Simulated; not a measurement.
# Rh3N4: one candidate of a structure search

Aim: relax a trial structure of Rh3N4 and see where it ends.

Program: an electronic-structure code. Level of theory: DFT PBE, scalar-relativistic, plane waves, PAW. These are calculated values, not measurements.

## (1) Starting point

Symmetry: Pm-3m, No. 221, cubic system. Conventional cell: a = 4.046 Å, b = 4.046 Å, c = 4.046 Å, α = 90.00°, β = 90.00°, γ = 90.00°. Rh (site symmetry 4/mmm) has 6 N at 2.02 Å as nearest neighbours. N (site symmetry m-3m) is surrounded by 6 Rh at 2.02 Å. Around N (site symmetry 4/mmm) lie 4 Rh at 2.02 Å.

As a file:

```
CELL_PARAMETERS angstrom
4.04618 0.00000 0.00000
0.00000 4.04618 0.00000
0.00000 0.00000 4.04618
ATOMIC_POSITIONS crystal
Rh 0.50000 0.50000 0.00000
Rh 0.00000 0.50000 0.50000
Rh 0.50000 0.00000 0.50000
N 0.50000 0.50000 0.50000
N 0.50000 0.00000 0.00000
N 0.00000 0.50000 0.00000
N 0.00000 0.00000 0.50000
```

The cell is invented: species swapped into a database cell of W3N4 (Pm-3m, No. 221), with Rh on the W sites. The dimensions are guesses.

## (2) The guess as it stands, on a coarse mesh

File input.yaml:

```yaml
crystal:
  lattice:
    - [4.04617745, 0.0, 0.0]
    - [0.0, 4.04617745, 0.0]
    - [0.0, 0.0, 4.04617745]
  atoms:
    - { symbol: Rh, position: [0.5, 0.5, 0.0], spin: 1.0 }
    - { symbol: Rh, position: [0.0, 0.5, 0.5], spin: 1.0 }
    - { symbol: Rh, position: [0.5, 0.0, 0.5], spin: 1.0 }
    - { symbol: "N", position: [0.5, 0.5, 0.5] }
    - { symbol: "N", position: [0.5, 0.0, 0.0] }
    - { symbol: "N", position: [0.0, 0.5, 0.0] }
    - { symbol: "N", position: [0.0, 0.0, 0.5] }
basis:
  ecutwfc: 420
kpoints:
  mp_grid: { grid: [4, 4, 4] }
hamiltonian:
  xc: pbe
scf:
  occupations: { method: gaussian, width: 0.1 }
  lower_state_search: "off"
output:
  forces: true
  stress: true
  eigenvalues: true
  populations: true
magnetization:
  spin_polarized: true
```

Run with:

```bash
dft run input.yaml --threads 1 --pin off --max-ram 2048MiB --backend cpu --events-out ev --progress --plain --runs-dir out
```

Log, cut to the lines that bear on the results:

```text
Warning: RAYON_NUM_THREADS=1 ignored (pool sized by the plan → 1); use --threads N
[...]
Pseudopotentials: kind: paw
Pseudopotential: Rh, paw, valence charge 17, recommended cutoff 420 eV (normal), Rh.paw
Pseudopotential: N, paw, valence charge 5, recommended cutoff 420 eV (normal), N.paw
Functional definition: PBE
[...]
Crystal: 7 atoms, lattice volume = 66.242 Å³
Basis set: ecut = 420 eV, 1309 PW (Γ), exchange–correlation on 60×60×60 points (8 copies of the dense FFT grid, shifted against one another)
Bands: 45, of which v1, the nominal top of the filled ones, is band 36 counted from 1 (35 counted from 0)
Symmetry: 48 space group operations
Space group: Pm-3m (ITA 221), of the structure as read, at distance tolerance 4.0e-5 Å
Magnetic group: BNS 221.92 (UNI 1594), of the structure as read, at distance tolerance 4.0e-5 Å
k-points: 10 of 64
[...]
Starting moments: Σ|m| = 3 μB on 3 of 7 sites
[...]
SCF iter   1: F=—  HF=-20743.720151 eV  |F-HF|=—  |Δ(HF+E_count)|=         —  Δρ=1.44e-1 (↑1.44e-1 ↓1.17e-1)  dr2=4.81e1  dr2_m=2.38e-1  M=2.853 μB ∫|m|=2.853 μB  β_m=0.30  ethr=3.10e-3  ⟨swp⟩=5.8  Hψ=3253  notcnv=0  defer=4
[...]
spin=Collinear: Kerker preconditioning applied to the charge; magnetization (m = ρ↑ − ρ↓) channel mixes plain (no charge-response kernel on spin).
[...]
SCF iter  21: F=-20735.645082 eV  HF=-20735.645082 eV  |F-HF|=2.40e-10  |Δ(HF+E_count)|=  5.60e-10  Δρ=4.66e-7 (↑2.80e-7 ↓4.66e-7)  dr2=3.83e-10  dr2_m=1.89e-11  M=0.784 μB ∫|m|=0.787 μB  ethr=6.39e-12  ⟨swp⟩=1.2  Hψ=2297  notcnv=0
[...]
SCF converged after 21 iterations
Magnetization: 0.7843 μB (35.8921 up, 35.1079 down)
Absolute magnetization: 0.7869 μB (∫|ρ↑−ρ↓|, with the PAW one-centre terms)
Spin contamination: 0.0244 ħ² per cell (⟨S²⟩ above its minimum at these occupations)
[...]
Free energy (F): -20735.645082 eV
[...]
E sigma→0 (E₀):  -20735.626277 eV
Entropy (-TS):   -0.037610 eV (-5.373 meV/atom)
Fermi energy:    18.275702 eV
[...]
--- Forces (eV/Å), atoms counted from 1 ---
  atom   1  Rh     0.00000000    -0.00000000    -0.00000000
  atom   2  Rh     0.00000000    -0.00000000    -0.00000000
  atom   3  Rh     0.00000000    -0.00000000     0.00000000
  atom   4  N      0.00000000     0.00000000    -0.00000000
  atom   5  N     -0.00000000    -0.00000000     0.00000000
  atom   6  N      0.00000000     0.00000000     0.00000000
  atom   7  N      0.00000000    -0.00000000    -0.00000000
[...]
--- Stress (GPa, compression-positive) ---
       37.204111      -0.000000       0.000000
        0.000000      37.204111       0.000000
        0.000000       0.000000      37.204111
  P = ⅓ Tr σ = 37.2041 GPa (372.041 kbar)
--- Band table (eV; the first three rows and the last of 20) ---
[...]
--- Löwdin populations: 7 sites ---
  site symbol       q [e]    m [muB]
     0     Rh     16.0657     0.0825
     1     Rh     16.0657     0.0825
     2     Rh     16.0657     0.0825
     3      N      5.6748     0.0409
     4      N      5.6292     0.1648
     5      N      5.6292     0.1648
     6      N      5.6292     0.1648
  spilling = 0.003387 (of n_electrons = 71.000000)
```

It took 7.5 s on 1 thread of Intel Xeon Platinum 8259CL at 2.50GHz (Skylake/Cascade Lake), shared host; peak memory 0.4 GiB.

Per atom:

```
atom  moment in the atom's sphere (μB)  Löwdin electrons
 Rh1                              0.08             16.07
 Rh2                              0.08             16.07
 Rh3                              0.08             16.07
  N4                              0.03              5.67
  N5                              0.13              5.63
  N6                              0.13              5.63
  N7                              0.13              5.63
```

The Löwdin counts miss 0.24 of the 71 electrons, which the atomic orbitals do not span, so they are no charges.

From the probe: pressure 37.2 GPa, largest force 0.00 eV/Å, gap on this mesh none (metal). A guess like this is first relaxed loosely on the coarse mesh.

## (3) Rough relaxation on the coarse mesh

Edit input.yaml of step 2 so:

```diff
@@ -29 +29,6 @@
   spin_polarized: true
+relax:
+  adjacent_minimum: "off"
+  f_tol: 0.04
+  max_steps: 70
+  cell: { stress_tol: 0.4 }
```

Run with:

```bash
dft run input.yaml --threads 1 --pin off --max-ram 2048MiB --backend cpu --events-out ev --progress --plain --runs-dir out
```

Log:

```text
Warning: RAYON_NUM_THREADS=1 ignored (pool sized by the plan → 1); use --threads N
Engine: dft, x86_64-unknown-linux-gnu
Pseudopotentials: kind: paw
Pseudopotential: Rh, paw, valence charge 17, recommended cutoff 420 eV (normal), Rh.paw
Pseudopotential: N, paw, valence charge 5, recommended cutoff 420 eV (normal), N.paw
Functional definition: PBE
  parameter kappa = 0.804
  parameter beta = 0.06672455060314922
  exchange = pbe_x(kappa = kappa, mu = beta*pi^2/3)
  correlation = pbe_c(beta = beta)
Crystal: 7 atoms, lattice volume = 66.242 Å³
Basis set: ecut = 420 eV, 1309 PW (Γ), exchange–correlation on 60×60×60 points (8 copies of the dense FFT grid, shifted against one another)
Bands: 45, of which v1, the nominal top of the filled ones, is band 36 counted from 1 (35 counted from 0)
Symmetry: 48 space group operations
Space group: Pm-3m (ITA 221), of the structure as read, at distance tolerance 4.0e-5 Å
Magnetic group: BNS 221.92 (UNI 1594), of the structure as read, at distance tolerance 4.0e-5 Å
k-points: 10 of 64
Non-local potential: Rh, projectors of the file, l = 0: 3, l = 1: 2, l = 2: 2, l = 3: 1
Non-local potential: N, projectors of the file, l = 0: 2, l = 1: 2, l = 2: 1
PAW form: soft (Blöchl's): semilocal exchange-correlation on the pseudo side does not see the compensation charge
PAW one-centre angular grid: Rh, 590 points (default); XC on 64 Gauss nodes
PAW one-centre angular grid: N, 110 points (default); XC on 64 Gauss nodes
Initial density: superposition of atomic densities (chi_scale 0.1, normalization cell, long waves kept (reshape's long-wave potential 0.00 eV rms))
Starting moments: Σ|m| = 3 μB on 3 of 7 sites
Initial wavefunctions: pseudopotential atomic-orbital guess
Functional: x = pbe(κ = 0.804, μ = 0.2195149727645171), c = pbe(β = 0.06672455060314922)
SCF iter   1: F=—  HF=-20743.720151 eV  |F-HF|=—  |Δ(HF+E_count)|=         —  Δρ=1.44e-1 (↑1.44e-1 ↓1.17e-1)  dr2=4.81e1  dr2_m=2.38e-1  M=2.853 μB ∫|m|=2.853 μB  β_m=0.30  ethr=3.10e-3  ⟨swp⟩=5.8  Hψ=3253  notcnv=0  defer=4
preconditioner: auto → Kerker (q_TF=auto, 2.760 Å⁻¹)  [metal: Δε(μ)=0.018 eV  Ē_g=10.512 eV  σ=0.100 eV  W_gap=0.10  n_scr=26 (ndim 8)  ℏωp=31.3 eV  f_vac=0.007  D(μ)=8.22/eV (n_scr^D=122)]
spin=Collinear: Kerker preconditioning applied to the charge; magnetization (m = ρ↑ − ρ↓) channel mixes plain (no charge-response kernel on spin).
SCF iter   2: F=—  HF=-20736.059879 eV  |F-HF|=—  |Δ(HF+E_count)|=    7.66e0  Δρ=6.95e-2 (↑6.95e-2 ↓4.44e-2)  dr2=4.33e0  dr2_m=4.98e-1  M=1.579 μB ∫|m|=1.581 μB  β_m=0.30  ethr=3.10e-3  ⟨swp⟩=3.0  Hψ=1917  notcnv=0  defer=38
SCF iter   3: F=—  HF=-20735.508868 eV  |F-HF|=—  |Δ(HF+E_count)|=   5.51e-1  Δρ=5.24e-2 (↑3.69e-2 ↓5.24e-2)  dr2=9.13e-1  dr2_m=5.92e-1  M=1.137 μB ∫|m|=1.142 μB  β_m=0.30  ethr=3.10e-3  ⟨swp⟩=2.6  Hψ=1499  notcnv=0  defer=37
SCF iter   4: F=—  HF=-20735.831454 eV  |F-HF|=—  |Δ(HF+E_count)|=   3.23e-1  Δρ=3.88e-2 (↑3.88e-2 ↓2.50e-2)  dr2=2.58e0  dr2_m=1.41e-1  M=1.481 μB ∫|m|=1.482 μB  β_m=0.30  ethr=1.29e-3  ⟨swp⟩=2.7  Hψ=1526  notcnv=0  defer=37
SCF iter   5: F=—  HF=-20735.567292 eV  |F-HF|=—  |Δ(HF+E_count)|=   2.64e-1  Δρ=2.04e-2 (↑2.04e-2 ↓1.70e-2)  dr2=1.51e-1  dr2_m=1.75e-1  M=1.144 μB ∫|m|=1.147 μB  β_m=0.30  ethr=1.29e-3  ⟨swp⟩=2.0  Hψ=1208  notcnv=0  defer=37
SCF iter   6: F=—  HF=-20735.585835 eV  |F-HF|=—  |Δ(HF+E_count)|=   1.85e-2  Δρ=1.73e-2 (↑1.38e-2 ↓1.73e-2)  dr2=3.94e-2  dr2_m=1.43e-1  M=1.031 μB ∫|m|=1.035 μB  β_m=0.30  ethr=2.12e-4  ⟨swp⟩=2.1  Hψ=1358  notcnv=0  defer=37
SCF iter   7: F=—  HF=-20735.605068 eV  |F-HF|=—  |Δ(HF+E_count)|=   1.92e-2  Δρ=1.42e-2 (↑1.07e-2 ↓1.42e-2)  dr2=2.39e-2  dr2_m=9.20e-2  M=0.966 μB ∫|m|=0.970 μB  β_m=0.30  ethr=5.55e-5  ⟨swp⟩=1.0  Hψ=882  notcnv=0  defer=37
Mixer restart at iter 7: flushing history
spin-set hold released at iteration 7 (site moments contracting): the magnetisation degrees of freedom join the quasi-Newton model from the next iteration; the mixer history was flushed
SCF iter   8: F=—  HF=-20735.616803 eV  |F-HF|=—  |Δ(HF+E_count)|=   1.17e-2  Δρ=1.01e-2 (↑9.09e-3 ↓1.01e-2)  dr2=4.77e-3  dr2_m=5.52e-2  M=0.924 μB ∫|m|=0.928 μB  β_m=0.65  ethr=3.37e-5  ⟨swp⟩=1.1  Hψ=884  notcnv=0  defer=37
SCF iter   9: F=—  HF=-20735.645159 eV  |F-HF|=—  |Δ(HF+E_count)|=   2.84e-2  Δρ=7.56e-3 (↑1.98e-3 ↓7.56e-3)  dr2=6.16e-2  dr2_m=8.35e-3  M=0.772 μB ∫|m|=0.776 μB  β_m=0.56  ethr=6.71e-6  ⟨swp⟩=2.4  Hψ=1590  notcnv=0  defer=37
SCF iter  10: F=—  HF=-20735.641780 eV  |F-HF|=—  |Δ(HF+E_count)|=   3.38e-3  Δρ=1.07e-3 (↑1.01e-3 ↓1.07e-3)  dr2=7.76e-4  dr2_m=5.70e-4  M=0.722 μB ∫|m|=0.726 μB  β_m=0.78  ethr=6.71e-6  ⟨swp⟩=2.0  Hψ=1356  notcnv=0  defer=37
SCF iter  11: F=—  HF=-20735.642290 eV  |F-HF|=—  |Δ(HF+E_count)|=   5.10e-4  Δρ=8.19e-4 (↑2.94e-4 ↓8.19e-4)  dr2=7.66e-4  dr2_m=1.48e-4  M=0.706 μB ∫|m|=0.709 μB  β_m=0.89  ethr=1.09e-6  ⟨swp⟩=2.1  Hψ=1359  notcnv=0  defer=37
SCF iter  12: F=—  HF=-20735.642433 eV  |F-HF|=—  |Δ(HF+E_count)|=   1.43e-4  Δρ=3.25e-4 (↑3.25e-4 ↓2.54e-4)  dr2=1.65e-4  dr2_m=2.00e-5  M=0.706 μB ∫|m|=0.708 μB  β_m=0.81  ethr=1.08e-6  ⟨swp⟩=1.9  Hψ=1134  notcnv=0  defer=37
SCF iter  13: F=—  HF=-20735.642428 eV  |F-HF|=—  |Δ(HF+E_count)|=   4.90e-6  Δρ=1.72e-4 (↑1.35e-4 ↓1.72e-4)  dr2=2.01e-5  dr2_m=1.15e-5  M=0.710 μB ∫|m|=0.712 μB  β_m=0.91  ethr=2.32e-7  ⟨swp⟩=2.0  Hψ=1276  notcnv=0  defer=37
SCF iter  14: F=—  HF=-20735.645037 eV  |F-HF|=—  |Δ(HF+E_count)|=   2.61e-3  Δρ=1.37e-4 (↑1.13e-4 ↓1.37e-4)  dr2=4.53e-6  dr2_m=8.33e-6  M=0.719 μB ∫|m|=0.722 μB  β_m=0.95  ethr=2.83e-8  ⟨swp⟩=2.5  Hψ=1585  notcnv=0  defer=37
SCF iter  15: F=—  HF=-20735.645059 eV  |F-HF|=—  |Δ(HF+E_count)|=   2.23e-5  Δρ=1.16e-4 (↑7.81e-5 ↓1.16e-4)  dr2=8.35e-6  dr2_m=4.10e-6  M=0.740 μB ∫|m|=0.742 μB  β_m=0.98  ethr=6.38e-9  ⟨swp⟩=3.0  Hψ=1741  notcnv=0  defer=37
SCF iter  16: F=—  HF=-20735.645073 eV  |F-HF|=—  |Δ(HF+E_count)|=   1.37e-5  Δρ=5.17e-5 (↑4.22e-5 ↓5.17e-5)  dr2=1.09e-6  dr2_m=1.06e-6  M=0.760 μB ∫|m|=0.763 μB  β_m=0.99  ethr=6.38e-9  ⟨swp⟩=3.0  Hψ=1706  notcnv=0  defer=37
SCF iter  17: F=—  HF=-20735.645079 eV  |F-HF|=—  |Δ(HF+E_count)|=   6.08e-6  Δρ=3.28e-5 (↑2.45e-5 ↓3.28e-5)  dr2=4.30e-7  dr2_m=4.27e-7  M=0.771 μB ∫|m|=0.774 μB  β_m=0.99  ethr=1.53e-9  ⟨swp⟩=3.0  Hψ=1837  notcnv=0  defer=37
iter 18 did not close the SCF: its close was put off for a magnetic moment that had not settled (scf_convergence_deferred on its scf_iter line)
SCF iter  18: F=-20735.645082 eV  HF=-20735.645082 eV  |F-HF|=3.08e-8  |Δ(HF+E_count)|=   3.13e-6  Δρ=1.02e-5 (↑9.73e-6 ↓1.02e-5)  dr2=6.55e-8  dr2_m=4.48e-8  M=0.782 μB ∫|m|=0.785 μB  β_m=1.00  ethr=1.41e-10  ⟨swp⟩=10.2  Hψ=4791  notcnv=0
iter 19 did not close the SCF: its close was put off for a magnetic moment that had not settled (scf_convergence_deferred on its scf_iter line)
SCF iter  19: F=-20735.645082 eV  HF=-20735.645082 eV  |F-HF|=2.88e-8  |Δ(HF+E_count)|=   1.70e-7  Δρ=3.75e-6 (↑2.22e-6 ↓3.75e-6)  dr2=3.30e-8  dr2_m=1.02e-9  M=0.784 μB ∫|m|=0.787 μB  β_m=0.93  ethr=9.23e-11  ⟨swp⟩=3.0  Hψ=3532  notcnv=0
iter 20 did not close the SCF: its close was put off for a magnetic moment that had not settled (scf_convergence_deferred on its scf_iter line)
SCF iter  20: F=-20735.645082 eV  HF=-20735.645082 eV  |F-HF|=3.06e-9  |Δ(HF+E_count)|=   3.28e-9  Δρ=2.14e-6 (↑1.38e-6 ↓2.14e-6)  dr2=4.54e-9  dr2_m=2.85e-10  M=0.784 μB ∫|m|=0.787 μB  β_m=0.91  ethr=4.65e-11  ⟨swp⟩=1.9  Hψ=2473  notcnv=0
SCF iter  21: F=-20735.645082 eV  HF=-20735.645082 eV  |F-HF|=2.40e-10  |Δ(HF+E_count)|=  5.60e-10  Δρ=4.66e-7 (↑2.80e-7 ↓4.66e-7)  dr2=3.83e-10  dr2_m=1.89e-11  M=0.784 μB ∫|m|=0.787 μB  ethr=6.39e-12  ⟨swp⟩=1.2  Hψ=2297  notcnv=0
SCF 1 converged in 21 iterations: F = -20735.645082 eV  dr2 = 3.83e-10
relax step   1: F+E_penalty+E_count = -20735.64508221 eV  Δ(F+E_penalty+E_count) = +0.000e0 eV  max|allowed force component| = 7.122e-29 eV/Å  Δτ_max = 0.0000 Å  P = +37.204 GPa  Ω = 66.242 Å³  (21 SCF iters, dr2 threshold 1.00e-7 eV, accepted)
[... from here on, the SCF cycles and remarks between the steps are left out ...]
relax step   2: F+E_penalty+E_count = -20736.40571782 eV  Δ(F+E_penalty+E_count) = -7.606e-1 eV  max|allowed force component| = 2.923e-29 eV/Å  Δτ_max = 0.0000 Å  P = +5.820 GPa  Ω = 72.428 Å³  energy of the carried Pulay correction = -2.432e-2 eV  (12 SCF iters, dr2 threshold 7.00e-7 eV, accepted)
relax step   3: F+E_penalty+E_count = -20736.42758886 eV  Δ(F+E_penalty+E_count) = -2.187e-2 eV  max|allowed force component| = 2.025e-28 eV/Å  Δτ_max = 0.0000 Å  P = +0.940 GPa  Ω = 73.703 Å³  energy of the carried Pulay correction = -2.907e-2 eV  (9 SCF iters, dr2 threshold 7.00e-7 eV, accepted)
relax step   4: F+E_penalty+E_count = -20736.42738900 eV  Δ(F+E_penalty+E_count) = +1.999e-4 eV  max|allowed force component| = 1.754e-28 eV/Å  Δτ_max = 0.0000 Å  P = -0.004 GPa  Ω = 73.964 Å³  energy of the carried Pulay correction = -3.003e-2 eV  (6 SCF iters, dr2 threshold 7.00e-7 eV, accepted)
relax step   5: F+E_penalty+E_count = -20736.47582655 eV  Δ(F+E_penalty+E_count) = -4.844e-2 eV  max|allowed force component| = 2.346e-28 eV/Å  Δτ_max = 0.0000 Å  P = +0.822 GPa  Ω = 73.964 Å³  stress off target by 8.22e-1 GPa  SCF on the basis re-selected at this cell (its energy is not comparable with the rows above)  (7 SCF iters)
relax step   6: F+E_penalty+E_count = -20736.47558493 eV  Δ(F+E_penalty+E_count) = +2.416e-4 eV  max|allowed force component| = 1.017e-29 eV/Å  Δτ_max = 0.0000 Å  P = +0.037 GPa  Ω = 74.192 Å³  energy of the carried Pulay correction = -8.509e-4 eV  (6 SCF iters, dr2 threshold 7.00e-7 eV, accepted)
relax step   7: F+E_penalty+E_count = -20736.47601086 eV  Δ(F+E_penalty+E_count) = -4.259e-4 eV  max|allowed force component| = 1.405e-29 eV/Å  Δτ_max = 0.0000 Å  P = +0.044 GPa  Ω = 74.192 Å³  stress off target by 4.44e-2 GPa  SCF on the basis re-selected at this cell (its energy is not comparable with the rows above)  (6 SCF iters)
basis re-selected at this cell: Δ(F+E_penalty+E_count) = -4.259e-4 eV, ΔP = +0.008 GPa vs the last step (what re-selecting the basis moved, of the pressure what is left beyond the Pulay correction that the steps carried, after the strain that the cell walked since its last selection, with what the two solves' SCF thresholds leave and, on support functions, any second-order correction that the steps lacked; it is no measure of the basis error at this ecutwfc). This SCF's stress stands 4.44e-2 GPa from its target on what of the cell is left free (relax.cell.stress_tol is 4.00e-1 GPa) and its largest allowed force component is 1.41e-29 eV/Å (relax.f_tol is 4.00e-2 eV/Å): within both
SCF converged after 6 iterations
Magnetization: 1.1400 μB (36.0700 up, 34.9300 down)
Absolute magnetization: 1.1531 μB (∫|ρ↑−ρ↓|, with the PAW one-centre terms)
Spin contamination: 0.0467 ħ² per cell (⟨S²⟩ above its minimum at these occupations)
Per-site moments (μB) at R_I (Å): [(0.0920499535632455, 0.8666541275129301), (0.09204995356324545, 0.8666541275129301), (0.09204995356324558, 0.8666541275129301), (0.0262267643583132, 0.8666541275129301), (0.2204202661197466, 0.8666541275129301), (0.22042026611974622, 0.8666541275129301), (0.2204202661197466, 0.8666541275129301)]
Free energy (F): -20736.476011 eV
Harris-Foulkes:  -20736.476011 eV  (|F-HF|=5.31e-10)
Internal energy: -20736.447387 eV  (E = F + TS)
E sigma→0 (E₀):  -20736.461699 eV
Entropy (-TS):   -0.028624 eV (-4.089 meV/atom)
Fermi energy:    15.590960 eV
--- Per-component energies (eV) ---
  E_band       = -473.780208
  E_kinetic    = 2226.637579
  E_local      = -6792.676543  (includes V_loc(G=0)·N_el)
  E_nonlocal   = 1248.436872
  E_hartree    = 2430.894500
  E_xc         = -898.921785
  E_vxc        = -1131.900327  (∫ρ·V_xc dr)
  E_paw        = -11267.259003  (= ΣΔE_a)
  E_vpaw       = -886.067572  (= ΣTr[D̂ρ^β])
  E_aug_tail   = 0.002980  (compensation charges beyond the density's cutoff)
  E_ewald      = -7683.561987
  E_smearing   = -0.028624  (= −TS)
  E_closure    = -0.000000  (closes the sum)
  Σ components = -20736.476011   (vs F -20736.476011, Δ=0.00e0)
--- Forces (eV/Å), atoms counted from 1 ---
  atom   1  Rh    -0.00000000     0.00000000     0.00000000
  atom   2  Rh     0.00000000    -0.00000000    -0.00000000
  atom   3  Rh     0.00000000    -0.00000000     0.00000000
  atom   4  N      0.00000000     0.00000000    -0.00000000
  atom   5  N      0.00000000     0.00000000     0.00000000
  atom   6  N      0.00000000    -0.00000000    -0.00000000
  atom   7  N      0.00000000     0.00000000    -0.00000000
  max |Σ_I F_I| component: 1.13e-29 eV/Å
--- Stress (GPa, compression-positive) ---
        0.044419       0.000000       0.000000
        0.000000       0.044419       0.000000
        0.000000       0.000000       0.044419
  P = ⅓ Tr σ = 0.0444 GPa (0.444 kbar)
--- Band table (eV; the first three rows and the last of 20) ---
  k-point 0 ↑: bands = ["-63.6834", "-63.6517", "-63.6517", "-31.6754", "-31.6754", "-31.6754", "-31.6113", "-31.6113", "-31.6113", "-31.4166", "-31.4166", "-31.4166", "-1.1746", "0.1239", "0.9391", "0.9391", "10.3791", "10.3791", "10.3791", "10.9514", "10.9514", "10.9514", "13.0481", "13.0481", "13.0481", "13.1788", "13.1788", "13.1788", "13.2089", "13.2089", "13.2089", "13.4259", "13.4259", "14.0683", "14.6142", "14.6142", "14.6142", "15.0122", "15.0122", "15.0122", "15.8429", "15.8429", "16.9227", "21.7708", "25.2063"]
[... 3 lines left out ...]
--- Relaxed structure (5 steps of the walk, 5 accepted, 2 SCFs on fresh bases) ---
  F+E_penalty+E_count = -20736.47601086 eV   max|allowed force component| = 1.405e-29 eV/Å   (the final SCF, on the basis selected at the relaxed cell)
  cell:  # Å, volume = 74.1917 Å³
    - [4.201959406123297, 1.8858064038791683e-33, -5.296307347064899e-34]
    - [1.3722250853759054e-33, 4.201959406123297, -1.2839532962581572e-34]
    - [-5.296307347064899e-34, -1.2839532962581572e-34, 4.201959406123297]
  atoms:
    - { symbol: Rh, position: [0.5, 0.5, 6.7289901488370784e-37] }
    - { symbol: Rh, position: [-7.437304902256718e-37, 0.5, 0.5] }
    - { symbol: Rh, position: [0.5, -1.0624721285778387e-37, 0.5] }
    - { symbol: N, position: [0.5, 0.5, 0.5] }
    - { symbol: N, position: [0.5, -2.3020229462148073e-37, -7.083147525073712e-38] }
    - { symbol: N, position: [-7.437304901661333e-37, 0.5, -1.947865569435095e-37] }
    - { symbol: N, position: [1.2395508168589e-36, 1.4166295054064895e-37, 0.5] }
--- Löwdin populations: 7 sites ---
  site symbol       q [e]    m [muB]
     0     Rh     16.0855     0.0884
     1     Rh     16.0855     0.0884
     2     Rh     16.0855     0.0884
     3      N      5.6839     0.0332
     4      N      5.6109     0.2804
     5      N      5.6109     0.2804
     6      N      5.6109     0.2804
  spilling = 0.003194 (of n_electrons = 71.000000)
```

Run time: 34 s. Hardware: 1 thread of Intel Xeon Platinum 8259CL at 2.50GHz (Skylake/Cascade Lake), shared host; peak memory 0.42 GiB.

The steps of the relaxation:

| step | energy from step 1 (eV/cell) | largest force component (eV/Å) | pressure (GPa) | volume (Å³) |
| --- | --- | --- | --- | --- |
| 1 | 0.0000 | 0.0000 | 37.20 | 66.24 |
| 2 | -0.7606 | 0.0000 | 5.82 | 72.43 |
| 3 | -0.7825 | 0.0000 | 0.94 | 73.70 |
| 4 | -0.7823 | 0.0000 | 0.00 | 73.96 |
| 5 | -0.8307 | 0.0000 | 0.82 | 73.96 |
| 6 | -0.8305 | 0.0000 | 0.04 | 74.19 |
| 7 | -0.8309 | 0.0000 | 0.04 | 74.19 |

Step 1 is the start. Steps 5, 7 each repeat the geometry before them on a plane-wave basis chosen anew, so the energy can jump there without any move.

|  | before | after | change |
| --- | --- | --- | --- |
| a (Å) | 4.046 | 4.202 | +3.9 % |
| b (Å) | 4.046 | 4.202 | +3.9 % |
| c (Å) | 4.046 | 4.202 | +3.9 % |
| volume (Å³/atom) | 9.46 | 10.60 | +12.0 % |
| shortest distance (Å) | 2.023 | 2.101 | +3.9 % |
| space group (0.01 Å) | Pm-3m | Pm-3m | same |

The run keeps the 48 symmetry operations of the start, so it could not have lowered the symmetry.

Site by site:

```csv
atom,moment in the atom's sphere (μB),Löwdin electrons
Rh1,0.09,16.09
Rh2,0.09,16.09
Rh3,0.09,16.09
N4,0.03,5.68
N5,0.22,5.61
N6,0.22,5.61
N7,0.22,5.61
```

The Löwdin counts miss 0.23 of the 71 electrons, which the atomic orbitals do not span, so they are no charges.

(Continued in part 2 of 2.)
